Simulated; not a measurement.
# WSe: magnetic states, part 2 of 4

This session on WSe sets out to relax the cell, then find which magnetic order is lowest.

DFT PBEsol, scalar-relativistic, plane waves, PAW for the base; runs at other levels say so in their headings and inputs. The steps go on from the part before. Steps at another level of theory say so in their titles or inputs.

## (4) Relaxing cell and atoms

Input file input.yaml:

```yaml
crystal:
  lattice:
    - [0.0, 2.7966156823, 2.7966156823]
    - [2.7966156823, 0.0, 2.7966156823]
    - [2.7966156823, 2.7966156823, 0.0]
  atoms:
    - { symbol: W, position: [0.0, 0.0, 0.0], spin: 0.14 }
    - { symbol: Se, position: [0.25, 0.25, 0.25] }
basis:
  ecutwfc: 420
kpoints:
  mp_grid: { grid: [14, 14, 14] }
hamiltonian:
  xc: pbesol
scf:
  occupations: { method: gaussian, width: 0.1 }
output:
  forces: true
  stress: true
  eigenvalues: true
  populations: true
magnetization:
  spin_polarized: true
relax:
  adjacent_minimum: "off"
  f_tol: 0.01
  max_steps: 80
  cell: { stress_tol: 0.05 }
```

Command:

```
$ dft run input.yaml --threads 1 --pin off --max-ram 2560MiB --backend cpu --events-out ev --progress --plain --runs-dir out
```

Log:

```text
Warning: RAYON_NUM_THREADS=1 ignored (pool sized by the plan → 1); use --threads N
Engine: dft, aarch64-unknown-linux-gnu
Pseudopotentials: kind: paw
Pseudopotential: W, paw, valence charge 14, recommended cutoff 420 eV (normal), W.paw
Pseudopotential: Se, paw, valence charge 16, recommended cutoff 420 eV (normal), Se.paw
Functional definition: PBEsol
  exchange = pbesol_x
  correlation = pbesol_c
Crystal: 2 atoms, lattice volume = 43.745 Å³
Basis set: ecut = 420 eV, 869 PW (Γ), exchange–correlation on 54×54×54 points (8 copies of the dense FFT grid, shifted against one another)
Bands: 20, of which v1, the nominal top of the filled ones, is band 15 counted from 1 (14 counted from 0)
Symmetry: 24 space group operations
Space group: F-43m (ITA 216), of the structure as read, at distance tolerance 3.5e-5 Å
Magnetic group: BNS 216.74 (UNI 1576), of the structure as read, at distance tolerance 3.5e-5 Å
k-points: 104 of 2744 (time reversal used)
Non-local potential: W, projectors of the file, l = 0: 3, l = 1: 2, l = 2: 2, l = 3: 1
Non-local potential: Se, projectors of the file, l = 0: 2, l = 1: 2, l = 2: 3, l = 3: 1
PAW form: soft (Blöchl's): semilocal exchange-correlation on the pseudo side does not see the compensation charge
PAW frozen core: W, regenerated for the run's functional, and the local potential with it (the file was generated under x = pbe(κ = 0.804, μ = 0.2195149727645171), c = pbe(β = 0.06672455060314922))
PAW frozen core: Se, regenerated for the run's functional, and the local potential with it (the file was generated under x = pbe(κ = 0.804, μ = 0.2195149727645171), c = pbe(β = 0.06672455060314922))
PAW one-centre angular grid: W, 590 points (default); XC on 64 Gauss nodes
PAW one-centre angular grid: Se, 590 points (default); XC on 64 Gauss nodes
Initial density: superposition of atomic densities (chi_scale 0.1, normalization cell)
Starting moments: Σ|m| = 0.14 μB on 1 of 2 sites
Initial wavefunctions: pseudopotential atomic-orbital guess
Functional: x = pbesol(κ = 0.804, μ = 0.12345679012345678), c = pbesol(β = 0.046)
iter 1 solved again at ethr=1.17e-3 eV; its pass at ethr=3.10e-3 eV (dr2=3.51e-1 eV) is discarded
SCF iter   1: F=—  HF=-15678.511230 eV  |F-HF|=—  |Δ(HF+E_count)|=         —  Δρ=1.75e-2 (↑1.75e-2 ↓1.69e-2)  dr2=3.55e-1  dr2_m=3.85e-4  M=0.130 μB ∫|m|=0.134 μB  β_m=0.30  ethr=1.17e-3  ⟨swp⟩=1.0  Hψ=24919  notcnv=0
Mixer restart at iter 1: flushing history
preconditioner: auto → Kerker (q_TF=auto, 2.562 Å⁻¹)  [metal: Δε(μ)=0.010 eV  Ē_g=9.132 eV  σ=0.100 eV  W_gap=0.06  n_scr=14 (ndim 8)  ℏωp=19.4 eV  f_vac=0.000  D(μ)=3.25/eV (n_scr^D=26)]
spin=Collinear: Kerker preconditioning applied to the charge; magnetization (m = ρ↑ − ρ↓) channel mixes plain (no charge-response kernel on spin).
SCF iter   2: F=—  HF=-15678.567502 eV  |F-HF|=—  |Δ(HF+E_count)|=   5.63e-2  Δρ=1.34e-2 (↑1.34e-2 ↓1.30e-2)  dr2=2.13e-1  dr2_m=2.16e-4  M=0.127 μB ∫|m|=0.132 μB  β_m=0.65  ethr=1.17e-3  ⟨swp⟩=1.1  Hψ=4186  notcnv=0
SCF iter   3: F=—  HF=-15678.715843 eV  |F-HF|=—  |Δ(HF+E_count)|=         —  Δρ=3.43e-3 (↑2.92e-3 ↓3.43e-3)  dr2=3.08e-2  dr2_m=6.62e-5  M=0.104 μB ∫|m|=0.110 μB  β_m=0.65  ethr=7.09e-4  ⟨swp⟩=2.3  Hψ=5588  notcnv=0
Mixer restart at iter 3: flushing history
SCF iter   4: F=—  HF=-15678.710440 eV  |F-HF|=—  |Δ(HF+E_count)|=   5.40e-3  Δρ=2.01e-3 (↑1.54e-3 ↓2.01e-3)  dr2=9.85e-3  dr2_m=7.00e-5  M=0.092 μB ∫|m|=0.097 μB  β_m=0.82  ethr=1.03e-4  ⟨swp⟩=2.1  Hψ=5148  notcnv=0
SCF iter   5: F=—  HF=-15678.708158 eV  |F-HF|=—  |Δ(HF+E_count)|=   2.28e-3  Δρ=6.91e-4 (↑6.91e-4 ↓5.73e-4)  dr2=1.03e-3  dr2_m=2.58e-5  M=0.075 μB ∫|m|=0.079 μB  β_m=0.78  ethr=3.28e-5  ⟨swp⟩=2.3  Hψ=5861  notcnv=0
SCF iter   6: F=—  HF=-15678.708261 eV  |F-HF|=—  |Δ(HF+E_count)|=   1.02e-4  Δρ=4.52e-4 (↑4.52e-4 ↓3.26e-4)  dr2=2.21e-4  dr2_m=2.32e-5  M=0.067 μB ∫|m|=0.071 μB  β_m=0.89  ethr=3.44e-6  ⟨swp⟩=2.0  Hψ=6926  notcnv=0
SCF iter   7: F=—  HF=-15678.708341 eV  |F-HF|=—  |Δ(HF+E_count)|=   7.98e-5  Δρ=2.60e-4 (↑2.11e-4 ↓2.60e-4)  dr2=2.30e-5  dr2_m=1.93e-5  M=0.055 μB ∫|m|=0.058 μB  β_m=0.94  ethr=7.37e-7  ⟨swp⟩=2.1  Hψ=7024  notcnv=0
SCF iter   8: F=—  HF=-15678.708362 eV  |F-HF|=—  |Δ(HF+E_count)|=   2.14e-5  Δρ=1.83e-4 (↑1.59e-4 ↓1.83e-4)  dr2=1.49e-6  dr2_m=1.16e-5  M=0.044 μB ∫|m|=0.046 μB  β_m=0.97  ethr=7.66e-8  ⟨swp⟩=2.2  Hψ=6010  notcnv=0
SCF iter   9: F=—  HF=-15678.708379 eV  |F-HF|=—  |Δ(HF+E_count)|=   1.75e-5  Δρ=1.24e-4 (↑1.24e-4 ↓6.68e-5)  dr2=4.82e-6  dr2_m=3.33e-6  M=0.023 μB ∫|m|=0.024 μB  β_m=0.99  ethr=4.96e-9  ⟨swp⟩=3.0  Hψ=8450  notcnv=0
SCF iter  10: F=—  HF=-15678.708386 eV  |F-HF|=—  |Δ(HF+E_count)|=   6.73e-6  Δρ=3.97e-5 (↑2.34e-5 ↓3.97e-5)  dr2=2.16e-6  dr2_m=6.89e-8  M=0.004 μB ∫|m|=0.004 μB  β_m=0.99  ethr=4.96e-9  ⟨swp⟩=3.0  Hψ=8411  notcnv=0
SCF iter  11: F=—  HF=-15678.708387 eV  |F-HF|=—  |Δ(HF+E_count)|=   6.89e-7  Δρ=1.18e-5 (↑7.96e-6 ↓1.18e-5)  dr2=1.78e-7  dr2_m=1.44e-8  M=0.002 μB ∫|m|=0.002 μB  β_m=1.00  ethr=4.96e-9  ⟨swp⟩=2.0  Hψ=5791  notcnv=0
SCF iter  12: F=—  HF=-15678.708387 eV  |F-HF|=—  |Δ(HF+E_count)|=   8.75e-8  Δρ=2.31e-6 (↑2.29e-6 ↓2.31e-6)  dr2=1.16e-8  dr2_m=6.95e-10  M=0.000 μB ∫|m|=0.000 μB  β_m=1.00  ethr=5.92e-10  ⟨swp⟩=2.1  Hψ=6590  notcnv=0
SCF iter  13: F=—  HF=-15678.708387 eV  |F-HF|=—  |Δ(HF+E_count)|=   2.90e-9  Δρ=2.97e-7 (↑2.97e-7 ↓2.92e-7)  dr2=2.28e-10  dr2_m=7.36e-13  M=-0.000 μB ∫|m|=0.000 μB  β_m=1.00  ethr=3.86e-11  ⟨swp⟩=2.0  Hψ=6859  notcnv=0
SCF iter  14: F=-15678.708387 eV  HF=-15678.708387 eV  |F-HF|=7.28e-12  |Δ(HF+E_count)|=  2.36e-11  Δρ=4.57e-8 (↑4.57e-8 ↓4.34e-8)  dr2=2.64e-12  dr2_m=8.28e-14  M=-0.000 μB ∫|m|=0.000 μB  ethr=1.00e-12  ⟨swp⟩=1.1  Hψ=11883  notcnv=0
WARN: the starting moments were not kept: the SCF closed with an absolute magnetisation of 8.6e-6 μB, where they sum to 0.14 μB in size (1 site). That is at most 0.1 of that sum. Measured as dr2_m measures the in/out step, that magnetisation stands 1.6e-11 eV from none, at or under the dr2_threshold of 1.0e-7 eV: it is no larger than a step whose dr2_m would equal this threshold. The system may hold no moment; this SCF shows only that its start led to no more than that. To try another start: raise the starting moments (crystal.atoms[].spin, magnetization.per_species, magnetization.initial_magnetization, or on a non-collinear deck that types none of these the spinor_matrix: blocks that start its atoms; where the total moment is fixed, keep their sum and leave initial_magnetization as it is; typed ones take the place of any that the run laid by itself, positive ones on a crystal's lanthanoids without a Hubbard term where scf.initial_density.shell_occupations: [] is typed) or, if the notice of its spin-set hold's release reads "site moments contracting" or "site moments show no strong build", lengthen the hold (scf.mixing.spin_hold: { on: { confirm: 4 } }). Each may lead to a state that holds a moment. A second SCF, from the converged charge density, with the starting moments and any scf.initial_density.shell_occupations laid on it anew, would have followed, and was not run: the deck does not ask for one (magnetization.retry_lost_moments is false, the default). To let it run, set magnetization.retry_lost_moments: true and run the deck again, where that key's refused combinations let it; where memory then withholds it, that run's warning says so.
SCF 1 converged in 14 iterations: F = -15678.708387 eV  dr2 = 2.64e-12
relax step   1: F+E_penalty+E_count = -15678.70838696 eV  Δ(F+E_penalty+E_count) = +0.000e0 eV  max|allowed force component| = 5.204e-17 eV/Å  Δτ_max = 0.0000 Å  P = -0.625 GPa  Ω = 43.745 Å³  (14 SCF iters, dr2 threshold 1.00e-7 eV, accepted)
[... 20 lines left out ...]
relax step   2: F+E_penalty+E_count = -15678.70875357 eV  Δ(F+E_penalty+E_count) = -3.666e-4 eV  max|allowed force component| = 6.129e-17 eV/Å  Δτ_max = 0.0000 Å  P = +0.277 GPa  Ω = 43.456 Å³  energy of the carried Pulay correction = +4.747e-5 eV  (9 SCF iters, dr2 threshold 2.00e-7 eV, accepted)
[... 10 lines left out ...]
relax step   3: F+E_penalty+E_count = -15678.70881445 eV  Δ(F+E_penalty+E_count) = -6.088e-5 eV  max|allowed force component| = 5.782e-17 eV/Å  Δτ_max = 0.0000 Å  P = -0.002 GPa  Ω = 43.544 Å³  energy of the carried Pulay correction = +3.294e-5 eV  (5 SCF iters, dr2 threshold 1.92e-7 eV, accepted)
[... 12 lines left out ...]
relax step   4: F+E_penalty+E_count = -15678.70878123 eV  Δ(F+E_penalty+E_count) = +3.322e-5 eV  max|allowed force component| = 5.320e-17 eV/Å  Δτ_max = 0.0000 Å  P = -0.002 GPa  Ω = 43.544 Å³  stress off target by 2.18e-3 GPa  SCF on the basis re-selected at this cell (its energy is not comparable with the rows above)  (7 SCF iters)
basis re-selected at this cell: Δ(F+E_penalty+E_count) = +3.322e-5 eV, ΔP = +0.000 GPa vs the last step (what re-selecting the basis moved, of the pressure what is left beyond the Pulay correction that the steps carried, after the strain that the cell walked since its last selection, with what the two solves' SCF thresholds leave and, on support functions, any second-order correction that the steps lacked; it is no measure of the basis error at this ecutwfc). This SCF's stress stands 2.18e-3 GPa from its target on what of the cell is left free (relax.cell.stress_tol is 5.00e-2 GPa) and its largest allowed force component is 5.32e-17 eV/Å (relax.f_tol is 1.00e-2 eV/Å): within both
SCF converged after 7 iterations
Magnetization: -0.0000 μB (15.0000 up, 15.0000 down)
Absolute magnetization: 0.0000 μB (∫|ρ↑−ρ↓|, with the PAW one-centre terms)
Spin contamination: 0.0000 ħ² per cell (⟨S²⟩ above its minimum at these occupations)
Per-site moments (μB) at R_I (Å): [(-4.544519978359363e-7, 0.997520909792097), (8.74695303558454e-9, 0.997520909792097)]
Free energy (F): -15678.708781 eV
Harris-Foulkes:  -15678.708781 eV  (|F-HF|=0.00e0)
Internal energy: -15678.694925 eV  (E = F + TS)
E sigma→0 (E₀):  -15678.701853 eV
Entropy (-TS):   -0.013857 eV (-6.928 meV/atom)
Fermi energy:    13.052933 eV
--- Per-component energies (eV) ---
  E_band       = -540.350747
  E_kinetic    = 571.563629
  E_local      = -3437.814846  (includes V_loc(G=0)·N_el)
  E_nonlocal   = -584.257713
  E_hartree    = 1579.345483
  E_xc         = -367.089935
  E_vxc        = -335.011223  (∫ρ·V_xc dr)
  E_paw        = -10306.790701  (= ΣΔE_a)
  E_vpaw       = 86.479088  (= ΣTr[D̂ρ^β])
  E_aug_tail   = -0.000659  (compensation charges beyond the density's cutoff)
  E_ewald      = -3134.880424
  E_core_change = 1.230243  (= ΣΔE_core)
  E_smearing   = -0.013857  (= −TS)
  E_closure    = 0.000000  (closes the sum)
  Σ components = -15678.708781   (vs F -15678.708781, Δ=0.00e0)
--- Forces (eV/Å), atoms counted from 1 ---
  atom   1  W      0.00000000     0.00000000     0.00000000
  atom   2  Se    -0.00000000     0.00000000    -0.00000000
  max |Σ_I F_I| component: 5.55e-17 eV/Å
--- Stress (GPa, compression-positive) ---
       -0.002183       0.000000       0.000000
        0.000000      -0.002183       0.000000
        0.000000       0.000000      -0.002183
  P = ⅓ Tr σ = -0.0022 GPa (-0.022 kbar)
--- Band table (eV; the first three rows and the last of 208) ---
  k-point 0 ↑: bands = ["-60.7948", "-35.9557", "-35.9557", "-35.9557", "-35.9399", "-35.9399", "-25.1147", "-25.1147", "-25.1147", "-2.4614", "7.6587", "7.6587", "7.6587", "12.5167", "12.5167", "13.5561", "17.8945", "17.8945", "17.8945", "20.5099"]
  k-point 1 ↑: bands = ["-60.7947", "-35.9557", "-35.9557", "-35.9555", "-35.9399", "-35.9399", "-25.1178", "-25.1152", "-25.1152", "-2.4218", "7.5616", "7.6835", "7.6835", "12.4878", "12.4878", "13.7737", "17.6312", "17.8895", "17.8895", "20.1720"]
  k-point 2 ↑: bands = ["-60.7946", "-35.9556", "-35.9556", "-35.9550", "-35.9399", "-35.9399", "-25.1264", "-25.1166", "-25.1166", "-2.3095", "7.3245", "7.7514", "7.7514", "12.4279", "12.4279", "14.3400", "16.8990", "17.7835", "17.7835", "19.5675"]
  k-point 103 ↓: bands = ["-60.7935", "-35.9543", "-35.9539", "-35.9513", "-35.9401", "-35.9397", "-25.1686", "-25.1455", "-25.1377", "-1.3158", "6.9037", "7.4935", "8.8246", "11.0706", "12.3399", "13.2970", "14.3524", "15.5622", "20.4353", "20.5047"]
--- Relaxed structure (3 steps of the walk, 3 accepted, 1 SCFs on fresh bases) ---
  F+E_penalty+E_count = -15678.70878123 eV   max|allowed force component| = 5.320e-17 eV/Å   (the final SCF, on the basis selected at the relaxed cell)
  cell:  # Å, volume = 43.5444 Å³
    - [-9.68120686250162e-34, 2.792334379591504, 2.792334379591504]
    - [2.792334379591504, -9.935975464146397e-34, 2.792334379591504]
    - [2.792334379591504, 2.792334379591504, -1.4012273090462871e-33]
  atoms:
    - { symbol: W, position: [-2.582491880154373e-35, -4.878040218069373e-35, -8.608306267181252e-36] }
    - { symbol: Se, position: [0.25, 0.25, 0.25] }
--- Löwdin populations: 2 sites ---
  site symbol       q [e]    m [muB]
     0      W     13.9102    -0.0000
     1     Se     15.8753     0.0000
  spilling = 0.007151 (of n_electrons = 30.000000)
```

Wall time 94 s (1 thread of Arm Neoverse V1, shared host); peak memory 0.48 GiB.

Relaxation path:

| step | energy from step 1 (eV/cell) | largest force component (eV/Å) | pressure (GPa) | volume (Å³) |
| --- | --- | --- | --- | --- |
| 1 | 0.0000 | 0.0000 | -0.63 | 43.75 |
| 2 | -0.0004 | 0.0000 | 0.28 | 43.46 |
| 3 | -0.0004 | 0.0000 | 0.00 | 43.54 |
| 4 | -0.0004 | 0.0000 | 0.00 | 43.54 |

Step 1 is the start. Step 4 repeats the geometry before it on a plane-wave basis chosen anew for that cell, so its energy need not be comparable with the rows above.

Lengths and angles in the start's conventional setting:

|  | before | after | change |
| --- | --- | --- | --- |
| a (Å) | 5.593 | 5.585 | -0.2 % |
| b (Å) | 5.593 | 5.585 | -0.2 % |
| c (Å) | 5.593 | 5.585 | -0.2 % |
| volume (Å³/atom) | 21.87 | 21.77 | -0.5 % |
| shortest distance (Å) | 2.422 | 2.418 | -0.2 % |
| space group (0.01 Å) | F-43m | F-43m | same |

The run keeps the 24 symmetry operations of the start, so it could not have lowered the symmetry.

Site by site:

```tsv
atom	Löwdin electrons
W1	13.91
Se2	15.88
```

The Löwdin counts miss 0.21 of the 30 electrons, which the atomic orbitals do not span, so they are no charges.

## (5) Start: no spin polarisation

Input file input.yaml:

```yaml
crystal:
  lattice:
    - [0.0, 2.7923343796, 2.7923343796]
    - [2.7923343796, 0.0, 2.7923343796]
    - [2.7923343796, 2.7923343796, 0.0]
  atoms:
    - { symbol: W, position: [0.0, 0.0, 0.0] }
    - { symbol: Se, position: [0.25, 0.25, 0.25] }
basis:
  ecutwfc: 420
kpoints:
  mp_grid: { grid: [14, 14, 14] }
hamiltonian:
  xc: pbesol
scf:
  occupations: { method: gaussian, width: 0.1 }
  lower_state_search: "off"
output:
  forces: true
  stress: true
  eigenvalues: true
```

Command:

```
$ dft run input.yaml --threads 1 --pin off --max-ram 2560MiB --backend cpu --events-out ev --progress --plain --runs-dir out
```

Log, cut to the lines that bear on the results:

```text
Warning: RAYON_NUM_THREADS=1 ignored (pool sized by the plan → 1); use --threads N
[...]
Pseudopotentials: kind: paw
Pseudopotential: W, paw, valence charge 14, recommended cutoff 420 eV (normal), W.paw
Pseudopotential: Se, paw, valence charge 16, recommended cutoff 420 eV (normal), Se.paw
Functional definition: PBEsol
[...]
Crystal: 2 atoms, lattice volume = 43.544 Å³
[...]
--- Stress (GPa, compression-positive) ---
       -0.002109       0.000000       0.000000
       -0.000000      -0.002109      -0.000000
        0.000000      -0.000000      -0.002109
  P = ⅓ Tr σ = -0.0021 GPa (-0.021 kbar)
--- Band table (eV; the first three rows and the last of 104) ---
  k-point 0: bands = ["-60.7948", "-35.9556", "-35.9556", "-35.9556", "-35.9398", "-35.9398", "-25.1147", "-25.1147", "-25.1147", "-2.4615", "7.6587", "7.6587", "7.6587", "12.5167", "12.5167", "13.5561", "17.8945", "17.8945", "17.8945"]
[...]
```

Run time: 8.5 s. Hardware: 1 thread of Arm Neoverse V1, shared host; peak memory 0.38 GiB.

Result: -7839.3509 eV/atom at zero smearing, pressure 0.00 GPa and no gap on the mesh.

## (6) Start: large parallel starting moments

Changes to input.yaml since step 5:

```diff
@@ -6,3 +6,3 @@
   atoms:
-    - { symbol: W, position: [0.0, 0.0, 0.0] }
+    - { symbol: W, position: [0.0, 0.0, 0.0], spin: 2.5 }
     - { symbol: Se, position: [0.25, 0.25, 0.25] }
@@ -21 +21,4 @@
   eigenvalues: true
+  populations: true
+magnetization:
+  spin_polarized: true
```

Command:

```
$ dft run input.yaml --threads 1 --pin off --max-ram 2560MiB --backend cpu --events-out ev --progress --plain --runs-dir out
```

Log, cut to the lines that bear on the results:

```text
Warning: RAYON_NUM_THREADS=1 ignored (pool sized by the plan → 1); use --threads N
[...]
Pseudopotentials: kind: paw
Pseudopotential: W, paw, valence charge 14, recommended cutoff 420 eV (normal), W.paw
Pseudopotential: Se, paw, valence charge 16, recommended cutoff 420 eV (normal), Se.paw
Functional definition: PBEsol
[...]
Crystal: 2 atoms, lattice volume = 43.544 Å³
Basis set: ecut = 420 eV, 869 PW (Γ), exchange–correlation on 54×54×54 points (8 copies of the dense FFT grid, shifted against one another)
[...]
WARN: the starting moments were not kept: the SCF closed with an absolute magnetisation of 3.6e-6 μB, where they sum to 2.5 μB in size (1 site). That is at most 0.1 of that sum. Measured as dr2_m measures the in/out step, that magnetisation stands 2.9e-12 eV from none, at or under the [...]
Fermi energy:    13.052933 eV
[...]
--- Forces (eV/Å), atoms counted from 1 ---
  atom   1  W      0.00000000    -0.00000000    -0.00000000
  atom   2  Se    -0.00000000     0.00000000     0.00000000
[...]
--- Stress (GPa, compression-positive) ---
       -0.002185       0.000000       0.000000
        0.000000      -0.002185      -0.000000
        0.000000      -0.000000      -0.002185
  P = ⅓ Tr σ = -0.0022 GPa (-0.022 kbar)
--- Band table (eV; the first three rows and the last of 208) ---
[... band rows left out ...]
[...]
--- Löwdin populations: 2 sites ---
  site symbol       q [e]    m [muB]
     0      W     13.9102    -0.0000
     1     Se     15.8753     0.0000
  spilling = 0.007151 (of n_electrons = 30.000000)
```

Wall time 60 s (1 thread of Arm Neoverse V1, shared host); peak memory 0.45 GiB.

This run gives -7839.3509 eV/atom at zero smearing, pressure 0.00 GPa and no gap on the mesh. The moments have vanished. The log warns that the starting moments were lost.

## (7) Start: antiferromagnetic, doubled cell, propagation vector (0, 0, 1/2)

Input file input.yaml:

```yaml
crystal:
  lattice:
    - [0.0, 2.7923343796, 2.7923343796]
    - [2.7923343796, 0.0, 2.7923343796]
    - [5.5846687592, 5.5846687592, 0.0]
  atoms:
    - { symbol: W, position: [1.0, 1.0, 1.0], spin: 1.0 }
    - { symbol: Se, position: [0.25, 0.25, 0.125] }
    - { symbol: W, position: [1.0, 1.0, 0.5], spin: -1.0 }
    - { symbol: Se, position: [0.25, 0.25, 0.625] }
basis:
  ecutwfc: 420
kpoints:
  mp_grid: { grid: [14, 14, 7] }
hamiltonian:
  xc: pbesol
scf:
  occupations: { method: gaussian, width: 0.1 }
  lower_state_search: "off"
output:
  forces: true
  stress: true
  eigenvalues: true
  populations: true
magnetization:
  spin_polarized: true
```

Command:

```
$ dft run input.yaml --threads 1 --pin off --max-ram 2560MiB --backend cpu --events-out ev --progress --plain --runs-dir out
```

Log, cut to the lines that bear on the results:

```text
Warning: RAYON_NUM_THREADS=1 ignored (pool sized by the plan → 1); use --threads N
[...]
Pseudopotentials: kind: paw
Pseudopotential: W, paw, valence charge 14, recommended cutoff 420 eV (normal), W.paw
Pseudopotential: Se, paw, valence charge 16, recommended cutoff 420 eV (normal), Se.paw
Functional definition: PBEsol
[...]
Crystal: 4 atoms, lattice volume = 87.089 Å³
Basis set: ecut = 420 eV, 1731 PW (Γ), exchange–correlation on 54×54×108 points (8 copies of the dense FFT grid, shifted against one another)
[...]
WARN: the starting moments were not kept: the SCF closed with an absolute magnetisation of 1.8e-5 μB, where they sum to 2 μB in size (2 sites). That is at most 0.1 of that sum. Measured as dr2_m measures the in/out step, that magnetisation stands 3.1e-11 eV from none, at or under the [...]
  atom   3  W     -0.00000133    -0.00000133     0.00000133
  atom   4  Se    -0.00000014    -0.00000014     0.00000014
[...]
--- Stress (GPa, compression-positive) ---
       -0.002165      -0.000007       0.000007
       -0.000007      -0.002165       0.000007
        0.000007       0.000007      -0.002165
  P = ⅓ Tr σ = -0.0022 GPa (-0.022 kbar)
--- Band table (eV; the first three rows and the last of 288) ---
[...]
--- Löwdin populations: 4 sites ---
  site symbol       q [e]    m [muB]
     0      W     13.9102     0.0000
     1     Se     15.8753    -0.0000
     2      W     13.9102    -0.0000
     3     Se     15.8753     0.0000
  spilling = 0.007151 (of n_electrons = 60.000000)
```

Run time: 1.7 min. Hardware: 1 thread of Arm Neoverse V1, shared host; peak memory 0.72 GiB.

This run gives -7839.3509 eV/atom at zero smearing, pressure 0.00 GPa and no gap on the mesh. The moments have vanished. The log warns that the starting moments were lost.

## (8) The magnetic starts in order of energy

All runs keep the base geometry. A propagation vector, in units of the reciprocal vectors, doubles the cell. Energies are extrapolated to zero smearing. The moments by site are integrated in spheres around the atoms, sized by the neighbour distance.

```tsv
start	ends	energy above the lowest (meV/atom)	site moments (μB)	gap on the mesh (eV)	pressure (GPa)	CPU time
no spin	non-magnetic (imposed)	0.00	none	metal	0.0	8.5 s
large parallel starting moments	non-magnetic	0.00	none over 0.05	metal	0.0	60 s
antiferromagnetic, doubled cell, propagation vector (0, 0, 1/2)	non-magnetic	0.00	none over 0.05	metal	0.0	1.7 min
```

(Part 2 of 4 ends here.)
